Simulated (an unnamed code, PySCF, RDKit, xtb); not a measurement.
**[SiN3H6]+: a search for the lowest isomer**

Only the formula [SiN3H6]+ is given (charge +1). Aim: find the structure of lowest free energy at 298.15 K, then its properties.

Plan: many cheap relaxations first (GFN2-xTB), then density-functional screening, relaxation at B3LYP/6-31G*, vibrations and a final energy. The numbers are computed, not measured.

4 further runs of the same task are left out: 4 set aside as unsound or not needed.

## Step 1: Possible bonding patterns

A program enumerates the bonding patterns with one Lewis structure each (two rings at most, one unusual centre or charged pair), with their diastereomers. O–O, O–halogen and N–halogen bonds and N–N–N chains are not drawn. That gives 33 candidates.

c005 N[Si](N)=[NH2+]; c021 [NH-][NH2+][SiH]=[NH2+]; c022 NN[Si][NH3+]; c033 [NH3+][SiH]1NN1; c034 N/[SiH]=N\[NH3+]; c056 N/N=[SiH]/[NH3+]; c088 N=[SiH][NH2+]N; c105 N#[SiH-][NH2+][NH3+]; c137 N[Si]N[NH3+]; c174 N[Si@@H]1N[NH2+]1; c291 N=[Si](N)[NH3+]; c320 N/[SiH]=N/[NH3+]; c333 [NH3+][Si@@H]1[N-][NH2+]1; c441 N[SiH2]N=[NH2+]; c515 [NH3+]/N=[Si-]\[NH3+]; c538 [N-]=[NH+][SiH2][NH3+]; c629 N[NH2+][Si]N (triplet); c664 N=[Si-][NH2+][NH3+]; c668 [NH3+]/N=[Si-]/[NH3+]; c701 NN[SiH]=[NH2+]; c715 N=N[SiH2][NH3+]; c721 N[Si]N[NH3+] (triplet); c766 N#[Si-]([NH3+])[NH3+]; c836 N[NH2+][Si]N; c847 N=[NH+][SiH2]N; c869 [NH-]/[NH+]=[SiH]\[NH3+]; c891 [NH3+][Si-]1N[NH2+]1; c905 N=[SiH-]1[NH2+][NH2+]1; c925 N[Si-]1[NH2+][NH2+]1; c930 NN[Si][NH3+] (triplet); c939 N=[SiH]N[NH3+]; c941 [NH-]/[NH+]=[SiH]/[NH3+]; c967 N/N=[SiH]\[NH3+].

Candidates are built by distance geometry, with a force field where one applies, in up to four conformers (letters a to d). 1 start with atoms placed at random is added, to find patterns that the rules miss.

## Step 2: Cheap relaxation of all starts

All 45 starts are relaxed the same way. One of them, c847a (enumerated, embedded by distance geometry and MMFF94), in full:

Input file start.xyz:

```xyz
10
c847a
N     -1.155070     0.590919     2.578426
N     -0.533733    -0.181522     1.683568
N     -1.093023     1.704622    -0.138626
Si    -0.303272     0.179804    -0.040553
H     -1.531475     1.449559     2.092823
H     -0.100824    -1.086070     2.016091
H     -1.041426    -0.739779    -0.865231
H      1.121118     0.434936    -0.301513
H     -1.834831     1.699238    -0.834992
H     -0.461105     2.413786    -0.502457
```

Started as:

```console
$ xtb start.xyz --gfn 2 --opt --chrg 1
```

The log of the run, cut to the lines that bear on the results:

```text
* xtb version 6.7.1
[...]
          :  # basis functions                  28          :
[...]
          :  # electrons                        24          :
[...]
          :  Hamiltonian                  GFN2-xTB          :
[...]
          :  net charge                          1          :
          :  unpaired electrons                  0          :
[...]
   *** convergence criteria satisfied after 13 iterations ***
[...]
   *** GEOMETRY OPTIMIZATION CONVERGED AFTER 12 ITERATIONS ***
[...]
   *** convergence criteria satisfied after 3 iterations ***
[...]
         ::                     SUMMARY                     ::
         :::::::::::::::::::::::::::::::::::::::::::::::::::::
         :: total energy             -13.079882759478 Eh    ::
         :: gradient norm              0.000337497241 Eh/a0 ::
         :: HOMO-LUMO gap              1.436543896896 eV    ::
         ::.................................................::
         :: SCC energy               -13.226097793326 Eh    ::
         :: -> isotropic ES            0.114817970024 Eh    ::
         :: -> anisotropic ES         -0.009102624001 Eh    ::
         :: -> anisotropic XC          0.021644441925 Eh    ::
         :: -> dispersion             -0.004226073605 Eh    ::
         :: repulsion energy           0.146215033848 Eh    ::
         :: add. restraining           0.000000000000 Eh    ::
         :: total charge               1.000000000000 e     ::
         :::::::::::::::::::::::::::::::::::::::::::::::::::::
[...]
        12        2.0000           -0.5966302             -16.2351 (HOMO)
        13                         -0.5438382             -14.7986 (LUMO)
[...]
          | TOTAL ENERGY              -13.079882759478 Eh   |
          | GRADIENT NORM               0.000337497241 Eh/α |
          | HOMO-LUMO GAP               1.436543896896 eV   |
           -------------------------------------------------
[...]
```

## Step 3: Distinct minima at GFN2-xTB

45 of the 45 relaxations converged; 13 ended on a minimum already found. 32 distinct structures remain, the lowest 22 here:

| label | start | SMILES after | spin | energy (kcal/mol) | note |
| --- | --- | --- | --- | --- | --- |
| c005a | drawn | N[Si](N)=[NH2+] | singlet | 0.0 |  |
| c291a | drawn | N=[Si](N)[NH3+] | singlet | 23.2 |  |
| c701a | drawn | NN[SiH]=[NH2+] | singlet | 38.1 |  |
| c174a | drawn | NN[SiH]=[NH2+] | singlet | 39.0 | bonds changed |
| c701b | drawn | NN[SiH]=[NH2+] | singlet | 40.9 |  |
| c034a | drawn | N/[SiH]=N\[NH3+] | singlet | 53.4 |  |
| c939a | drawn | N=[SiH]N[NH3+] | singlet | 54.2 |  |
| c891a | drawn | NN[Si][NH3+] | singlet | 59.4 | bonds changed |
| c088b | drawn | N=[SiH][NH2+]N | singlet | 60.4 |  |
| c905a | drawn | N=[SiH][NH2+]N | singlet | 61.4 | bonds changed |
| c836b | drawn | N[NH2+][Si]N | singlet | 64.5 |  |
| c941a | drawn | [NH3+][SiH]1NN1 | singlet | 64.9 | bonds changed |
| c967a | drawn | N/N=[SiH]\[NH3+] | singlet | 65.7 |  |
| c836a | drawn | N[NH2+][Si]N | singlet | 66.8 |  |
| c033a | drawn | [NH3+][SiH]1NN1 | singlet | 67.0 |  |
| c056a | drawn | N/N=[SiH]/[NH3+] | singlet | 68.4 |  |
| c538a | drawn | N=[NH+][SiH2]N | singlet | 69.7 | bonds changed |
| c847b | drawn | N=[NH+][SiH2]N | singlet | 71.6 |  |
| c847c | drawn | N=[NH+][SiH2]N | singlet | 71.8 |  |
| c925a | drawn | [NH2][Si]1[NH2][NH2]1 ‡ | singlet | 71.8 |  |
| c441a | drawn | N[SiH2]N=[NH2+] | singlet | 72.3 |  |
| c715a | drawn | N=N[SiH2][NH3+] | singlet | 74.0 |  |

‡ marks the bonded skeleton alone, with all bonds drawn single: no Lewis structure was assigned that passes a check against the bond lengths.

GFN2-xTB has no spin polarisation, so it can't rank spin states and is rough for open shells.

## Step 4: Screening with a density functional

A choice of the minima (the low ones first, few conformers of a pattern, up to a cap) and the lowest that fell apart get a single point at r2SCAN-D4/def2-SVP on the tight-binding geometry, and one at HF/STO-3G for comparison. The lowest singlets are also tried as triplets at the same geometry (label ending in t). The first, c005a:

Input file input.yaml:

```yaml
crystal:
  periodic: [false, false, false]
  atoms:
    - {symbol: "N", position_ang: [-2.110968, 0.454480, 1.409769]}
    - {symbol: N, position_ang: [0.333525, -0.660170, 0.322356]}
    - {symbol: N, position_ang: [-0.292513, 2.140053, -0.088237]}
    - {symbol: Si, position_ang: [-0.689590, 0.644235, 0.547107]}
    - {symbol: H, position_ang: [-2.845041, 1.146365, 1.439120]}
    - {symbol: H, position_ang: [-2.333783, -0.368407, 1.949225]}
    - {symbol: H, position_ang: [0.084566, -1.612505, 0.545156]}
    - {symbol: H, position_ang: [1.267650, -0.584078, -0.051614]}
    - {symbol: H, position_ang: [0.465441, 2.290215, -0.737254]}
    - {symbol: H, position_ang: [-0.777352, 2.995702, 0.139467]}
basis:
  gaussian:
    orbitals: def2-SVP
total_charge: 1
hamiltonian:
  xc: r2scan
  dispersion: d4
scf:
  lower_state_search: off
```

Started as:

```console
$ dft run input.yaml --threads 1 --pin off --max-ram 2610MiB --events-out events.jsonl --progress --plain --runs-dir runs
```

The log of the run, cut to the lines that bear on the results:

```text
Warning: RAYON_NUM_THREADS=1 ignored (pool sized by the plan → 1); use --threads N
Functional definition: r2SCAN
  name "r2SCAN"
[...]
1060 factors; their error is unknown
[...]
mean field -12431.98742437 eV, -456.8671111418 hartree, gradient 4.7e-7 eV, S^2 0.000000; 0 other end points of the search recorded, 0 dependent functions left out
reference -12431.98743361 eV, -456.8671114816 hartree; 20, 20 occupied and 70, 70 virtual orbitals, 1060 factors
Total energy: -12432.02747698 eV, -456.8685830483 hartree
Checks for a lower state left out: stability, starts, cluster_reference, orbital_swaps, neighbouring_geometries, increment
```

It took 3.6 s on 1 thread of Intel Xeon at 2.50GHz (Skylake/Cascade Lake), shared host.

Relative energies in kcal/mol, each column from its lowest structure that stays in one piece:

| label | SMILES | spin | GFN2-xTB | HF/STO-3G | r2SCAN-D4/def2-SVP |
| --- | --- | --- | --- | --- | --- |
| c005a | N[Si](N)=[NH2+] | singlet | 0.0 | 0.0 | 0.0 |
| c291a | N=[Si](N)[NH3+] | singlet | 23.2 | 68.0 | 44.3 |
| c701a | NN[SiH]=[NH2+] | singlet | 38.1 | 43.6 | 60.3 |
| c174a | NN[SiH]=[NH2+] | singlet | 39.0 | 46.0 | 62.3 |
| c515a | [NH3].[NH3][N][Si] ‡ | singlet | 85.8 | 96.1 | 91.2 |
| c291at | N=[Si](N)[NH3+] | triplet | – | – | 134.2 |
| c005at | N[Si](N)=[NH2+] | triplet | – | – | 140.7 |
| c701at | NN[SiH]=[NH2+] | triplet | – | – | 162.4 |

‡ marks the bonded skeleton alone, with all bonds drawn single: no Lewis structure was assigned that passes a check against the bond lengths.

## Step 5: Third filter: density-functional geometries

3 candidates are relaxed at B3LYP/6-31G* (chosen among the lowest in one piece). The first, c005a:

Input file input.yaml:

```yaml
basis:
  gaussian: {orbitals: 6-31G_st_-spherical.json}
crystal:
  periodic: [false, false, false]
  atoms:
    - {symbol: "N", position_ang: [-2.110968, 0.454480, 1.409769]}
    - {symbol: "N", position_ang: [0.333525, -0.660170, 0.322356]}
    - {symbol: "N", position_ang: [-0.292513, 2.140053, -0.088237]}
    - {symbol: Si, position_ang: [-0.689590, 0.644235, 0.547107]}
    - {symbol: H, position_ang: [-2.845041, 1.146365, 1.439120]}
    - {symbol: H, position_ang: [-2.333783, -0.368407, 1.949225]}
    - {symbol: H, position_ang: [0.084566, -1.612505, 0.545156]}
    - {symbol: H, position_ang: [1.267650, -0.584078, -0.051614]}
    - {symbol: H, position_ang: [0.465441, 2.290215, -0.737254]}
    - {symbol: H, position_ang: [-0.777352, 2.995702, 0.139467]}
total_charge: 1
hamiltonian: {xc: {name: B3LYP}}
scf: {lower_state_search: off}
relax: {f_tol: 0.003}
```

The basis set 6-31G* is read from a file made from the Basis Set Exchange's data (not shown).

Started as:

```console
$ dft run input.yaml --threads 1 --pin off --max-ram 2610MiB --events-out events.jsonl --progress --plain --runs-dir runs
```

The log of the run, cut to the lines that bear on the results:

```text
Warning: RAYON_NUM_THREADS=1 ignored (pool sized by the plan → 1); use --threads N
[...]
Functional definition: B3LYP
  name "B3LYP"
[...]
854 factors; integrals over basis functions are off by at most 4.0e-4 eV
[...]
mean field -12440.66462565 eV, -457.1859924072 hartree, gradient 4.7e-6 eV, S^2 0.000000; 0 other end points of the search recorded, 0 dependent functions left out
[...]
Atom 6 at     0.027356    -1.616280     0.402372 Å, force    -0.000115     0.000107    -0.000010 eV/Å
Atom 7 at     1.310073    -0.557332     0.097147 Å, force    -0.000046     0.000025    -0.000060 eV/Å
Atom 8 at     0.361696     2.256194    -0.846853 Å, force    -0.000185    -0.000096    -0.000039 eV/Å
Atom 9 at    -0.682418     3.002754     0.254245 Å, force     0.000197    -0.000132    -0.000001 eV/Å
Dipole moment:     0.000021     0.000019     0.000043 e Å
Checks for a lower state left out: stability, starts, cluster_reference, orbital_swaps, neighbouring_geometries, increment
```

It took 34 s on 1 thread of Intel Xeon at 2.50GHz (Skylake/Cascade Lake), shared host.

Energy change by step (eV): 0.0000, -0.0145, -0.0216, -0.0273, -0.0299, -0.0300, -0.0300.

After the run. Bond lengths: N1–Si4 1.660 Å, N2–Si4 1.660 Å, N3–Si4 1.660 Å, N1–H5 1.015 Å, N1–H6 1.015 Å, N2–H7 1.015 Å, N2–H8 1.015 Å, N3–H9 1.015 Å, N3–H10 1.015 Å. Some angles: N1–Si4–N2 120.0°, N1–Si4–N3 120.0°, N2–Si4–N3 120.0°, Si4–N1–H5 123.6°, Si4–N1–H6 123.6°, Si4–N2–H7 123.6°, Si4–N2–H8 123.6°, Si4–N3–H9 123.6°, Si4–N3–H10 123.6°, H5–N1–H6 112.9°.

## Step 6: After refinement

| label | spin | r2SCAN-D4/def2-SVP (kcal/mol) | B3LYP/6-31G*, relaxed (kcal/mol) | time |
| --- | --- | --- | --- | --- |
| c005a | singlet | 0.0 | 0.0 | 34 s |
| c291a | singlet | 44.3 | 41.4 | 44 s |
| c701a | singlet | 60.3 | 55.7 | 35 s |

c005a: Bond lengths: N1–Si4 1.660 Å, N2–Si4 1.660 Å, N3–Si4 1.660 Å, N1–H5 1.015 Å, N1–H6 1.015 Å, N2–H7 1.015 Å, N2–H8 1.015 Å, N3–H9 1.015 Å, N3–H10 1.015 Å. Some angles: N1–Si4–N2 120.0°, N1–Si4–N3 120.0°, N2–Si4–N3 120.0°, Si4–N1–H5 123.6°, Si4–N1–H6 123.6°, Si4–N2–H7 123.6°, Si4–N2–H8 123.6°, Si4–N3–H9 123.6°, Si4–N3–H10 123.6°, H5–N1–H6 112.9°.

c291a: Bond lengths: N1–Si4 1.573 Å, N2–Si4 1.672 Å, N3–Si4 1.895 Å, N1–H5 1.013 Å, N2–H6 1.016 Å, N2–H7 1.014 Å, N3–H8 1.028 Å, N3–H9 1.028 Å, N3–H10 1.030 Å. Some angles: N1–Si4–N2 151.8°, N1–Si4–N3 103.3°, N2–Si4–N3 105.0°, Si4–N1–H5 130.7°, Si4–N2–H6 120.4°, Si4–N2–H7 127.2°, Si4–N3–H8 115.0°, Si4–N3–H9 115.0°, Si4–N3–H10 103.8°, H6–N2–H7 112.4°.

c701a: Bond lengths: N1–N2 1.425 Å, N2–Si4 1.666 Å, N3–Si4 1.654 Å, N1–H5 1.019 Å, N1–H6 1.019 Å, N2–H7 1.020 Å, Si4–H8 1.464 Å, N3–H9 1.015 Å, N3–H10 1.017 Å. Some angles: N1–N2–Si4 115.2°, N2–Si4–N3 119.1°, N1–N2–H7 119.5°, Si4–N2–H7 125.3°, N2–N1–H5 109.2°, N2–N1–H6 109.2°, N2–Si4–H8 120.0°, N3–Si4–H8 120.9°, Si4–N3–H9 124.2°, Si4–N3–H10 121.2°.

## Step 7: Vibrations and thermal terms

The lowest few in one piece go on as finalists. Harmonic vibrations at B3LYP/6-31G* test each finalist and give the zero-point energy and the thermal terms. The first, c005a:

Input file input.yaml:

```yaml
crystal:
  periodic: [false, false, false]
  atoms:
    - {symbol: "N", position_ang: [-2.100906, 0.455133, 1.400768]}
    - {symbol: "N", position_ang: [0.325570, -0.649490, 0.324910]}
    - {symbol: "N", position_ang: [-0.294093, 2.128137, -0.083204]}
    - {symbol: Si, position_ang: [-0.689798, 0.644612, 0.547491]}
    - {symbol: H, position_ang: [-2.892921, 1.084511, 1.321948]}
    - {symbol: H, position_ang: [-2.262623, -0.302349, 2.056272]}
    - {symbol: H, position_ang: [0.027356, -1.616280, 0.402372]}
    - {symbol: H, position_ang: [1.310073, -0.557332, 0.097147]}
    - {symbol: H, position_ang: [0.361696, 2.256194, -0.846853]}
    - {symbol: H, position_ang: [-0.682418, 3.002754, 0.254245]}
basis:
  gaussian: {orbitals: 6-31G_st_-spherical.json}
total_charge: 1
hamiltonian: {xc: {name: B3LYP}}
scf: {lower_state_search: off}
phonons: {}
```

The basis set 6-31G* is read from a file made from the Basis Set Exchange's data (not shown).

Started as:

```console
$ dft run input.yaml --threads 1 --pin off --max-ram 2610MiB --events-out events.jsonl --progress --plain --runs-dir runs
```

The log of the run, cut to the lines that bear on the results:

```text
Warning: RAYON_NUM_THREADS=1 ignored (pool sized by the plan → 1); use --threads N
Functional definition: B3LYP
  name "B3LYP"
[...]
856 factors; integrals over basis functions are off by at most 4.2e-4 eV
[...]
mean field -12440.69463344 eV, -457.1870951732 hartree, gradient 8.6e-6 eV, S^2 0.000000; 0 other end points of the search recorded, 0 dependent functions left out
[...]
Atom 9 at    -0.682418     3.002754     0.254245 Å, force     0.000199    -0.000139    -0.000002 eV/Å
Dipole moment:     0.000019     0.000020     0.000044 e Å
Vibrations: 262.08 262.10 281.37 321.13 385.52 385.64 490.21 490.30 525.26 753.32 811.81 858.30 858.33 1099.60 1099.63 1608.12 1608.14 1624.08 3561.21 3561.25 3570.00 3651.90 3652.54 3652.58 cm⁻¹, zero-point energy 2.192934 eV
Checks for a lower state left out: stability, starts, cluster_reference, orbital_swaps, neighbouring_geometries, increment
```

Wall time 4.4 min (1 thread of Intel Xeon at 2.50GHz (Skylake/Cascade Lake), shared host).

## Step 8: Thermal terms of the finalists

At 298.15 K and 1 atm, ideal gas, rigid rotor and harmonic oscillator:

| label | SMILES | spin | point group | lowest mode (cm⁻¹) | zero-point (kcal/mol) | G − E (kcal/mol) |
| --- | --- | --- | --- | --- | --- | --- |
| c005a | N[Si](N)=[NH2+] | singlet | D3 | 262 | 50.6 | 33.4 |
| c291a | N=[Si](N)[NH3+] | singlet | Cs | 120 | 51.0 | 32.6 |
| c701a | NN[SiH]=[NH2+] | singlet | Cs | 175 | 50.3 | 32.5 |

Chiral structures get −RT ln 2 for their mirror image.

## Step 9: Last filter: a higher level

Each finalist gets a single point at CCSD(T)/def2-SVP + MP2/def2-TZVPP - MP2/def2-SVP.

c005a, CCSD(T)/def2-SVP:

input.yaml: that of step 7 with these lines changed.

```diff
@@ -5,3 +5,3 @@
     - {symbol: "N", position_ang: [0.325570, -0.649490, 0.324910]}
-    - {symbol: "N", position_ang: [-0.294093, 2.128137, -0.083204]}
+    - {symbol: N, position_ang: [-0.294093, 2.128137, -0.083204]}
     - {symbol: Si, position_ang: [-0.689798, 0.644612, 0.547491]}
@@ -14,6 +14,4 @@
 basis:
-  gaussian: {orbitals: 6-31G_st_-spherical.json}
+  gaussian: {orbitals: def2-SVP}
 total_charge: 1
-hamiltonian: {xc: {name: B3LYP}}
-scf: {lower_state_search: off}
-phonons: {}
+correlation: {method: ccsd_t, frozen_orbitals: {Si: 5, "N": 1, H: 0}}
```

Started as:

```console
$ dft run input.yaml --threads 1 --pin off --max-ram 2610MiB --events-out events.jsonl --progress --plain --runs-dir runs
```

The log of the run, cut to the lines that bear on the results:

```text
Warning: RAYON_NUM_THREADS=1 ignored (pool sized by the plan → 1); use --threads N
Functional definition: HF
  name "HF"
[...]
910 factors; integrals over basis functions are off by at most 1.2e-3 eV
[...]
mean field -12392.90988805 eV, -455.4310381698 hartree, gradient 1.7e-6 eV, S^2 0.000000; 0 other end points of the search recorded, 0 dependent functions left out
8 core orbitals not correlated: weight in the atoms' cores, before any rotation towards them, 1.000 or more for the frozen orbitals, at most 0.000 for the correlated occupied ones
reference -12392.90988805 eV, -455.4310381698 hartree; 12, 12 occupied and 70, 70 virtual orbitals, 910 factors
second order -16.01620950 eV of doubles, -0.00000000 eV of singles
cycle   1  -16.53710071 eV  change   -5.2e-1 eV  update   8.2e-2
[...]
cycle   8  -16.98906373 eV  change    1.6e-5 eV  update   2.4e-5
perturbative correction -0.44108207 eV, -0.0162094670 hartree
Total energy: -12410.34003385 eV, -456.0715842133 hartree
```

Run time: 12 s. Hardware: 1 thread of Intel Xeon at 2.50GHz (Skylake/Cascade Lake), shared host.

## Step 10: c005a at MP2/def2-TZVPP

input.yaml: that of step 9 with these lines changed.

```diff
@@ -14,4 +14,4 @@
 basis:
-  gaussian: {orbitals: def2-SVP}
+  gaussian: {orbitals: def2-TZVPP}
 total_charge: 1
-correlation: {method: ccsd_t, frozen_orbitals: {Si: 5, "N": 1, H: 0}}
+correlation: {method: mp2, frozen_orbitals: {Si: 5, "N": 1, H: 0}}
```

Started as:

```console
$ dft run input.yaml --threads 1 --pin off --max-ram 2610MiB --events-out events.jsonl --progress --plain --runs-dir runs
```

The log of the run, cut to the lines that bear on the results:

```text
Warning: RAYON_NUM_THREADS=1 ignored (pool sized by the plan → 1); use --threads N
Functional definition: HF
  name "HF"
[...]
1283 factors; integrals over basis functions are off by at most 1.2e-3 eV
[...]
mean field -12401.48171752 eV, -455.7460470926 hartree, gradient 4.8e-6 eV, S^2 0.000000; 0 other end points of the search recorded, 0 dependent functions left out
8 core orbitals not correlated: weight in the atoms' cores, before any rotation towards them, 1.000 or more for the frozen orbitals, at most 0.000 for the correlated occupied ones
reference -12401.48171752 eV, -455.7460470926 hartree; 12, 12 occupied and 199, 199 virtual orbitals, 1283 factors
second order -19.96806275 eV of doubles, -0.00000000 eV of singles
Total energy: -12421.44978027 eV, -456.4798598639 hartree
```

It took 13 s on 1 thread of Intel Xeon at 2.50GHz (Skylake/Cascade Lake), shared host.

## Step 11: c291a at CCSD(T)/def2-SVP

Input file input.yaml:

```yaml
crystal:
  periodic: [false, false, false]
  atoms:
    - {symbol: N, position_ang: [-2.371733, 1.570135, 1.042072]}
    - {symbol: N, position_ang: [0.051785, -0.300072, 1.774551]}
    - {symbol: "N", position_ang: [-0.403639, 0.932093, -0.734726]}
    - {symbol: Si, position_ang: [-1.055841, 0.707566, 1.030259]}
    - {symbol: H, position_ang: [-3.043758, 1.739702, 1.781017]}
    - {symbol: H, position_ang: [-0.075004, -0.576983, 2.744069]}
    - {symbol: H, position_ang: [0.889794, -0.698664, 1.365238]}
    - {symbol: H, position_ang: [0.510403, 1.396428, -0.803787]}
    - {symbol: H, position_ang: [-0.351678, 0.070409, -1.292053]}
    - {symbol: H, position_ang: [-1.099978, 1.548529, -1.178234]}
basis:
  gaussian:
    orbitals: def2-SVP
correlation:
  method: ccsd_t
  frozen_orbitals: {Si: 5, "N": 1, H: 0}
total_charge: 1
```

Started as:

```console
$ dft run input.yaml --threads 1 --pin off --max-ram 2610MiB --events-out events.jsonl --progress --plain --runs-dir runs
```

The log of the run, cut to the lines that bear on the results:

```text
Warning: RAYON_NUM_THREADS=1 ignored (pool sized by the plan → 1); use --threads N
Functional definition: HF
  name "HF"
[...]
908 factors; integrals over basis functions are off by at most 1.2e-3 eV
[...]
mean field -12390.57445216 eV, -455.3452124840 hartree, gradient 2.1e-6 eV, S^2 0.000000; 0 other end points of the search recorded, 0 dependent functions left out
8 core orbitals not correlated: weight in the atoms' cores, before any rotation towards them, 1.000 or more for the frozen orbitals, at most 0.000 for the correlated occupied ones
reference -12390.57445216 eV, -455.3452124840 hartree; 12, 12 occupied and 70, 70 virtual orbitals, 908 factors
second order -16.52451094 eV of doubles, -0.00000000 eV of singles
cycle   1  -16.85305061 eV  change   -3.3e-1 eV  update   1.1e-1
[...]
cycle  10  -17.41636660 eV  change    2.1e-5 eV  update   1.9e-5
perturbative correction -0.54072486 eV, -0.0198712721 hartree
Total energy: -12408.53154363 eV, -456.0051234235 hartree
```

Run time: 13 s. Hardware: 1 thread of Intel Xeon at 2.50GHz (Skylake/Cascade Lake), shared host.

(Continued in part 2 of 2.)
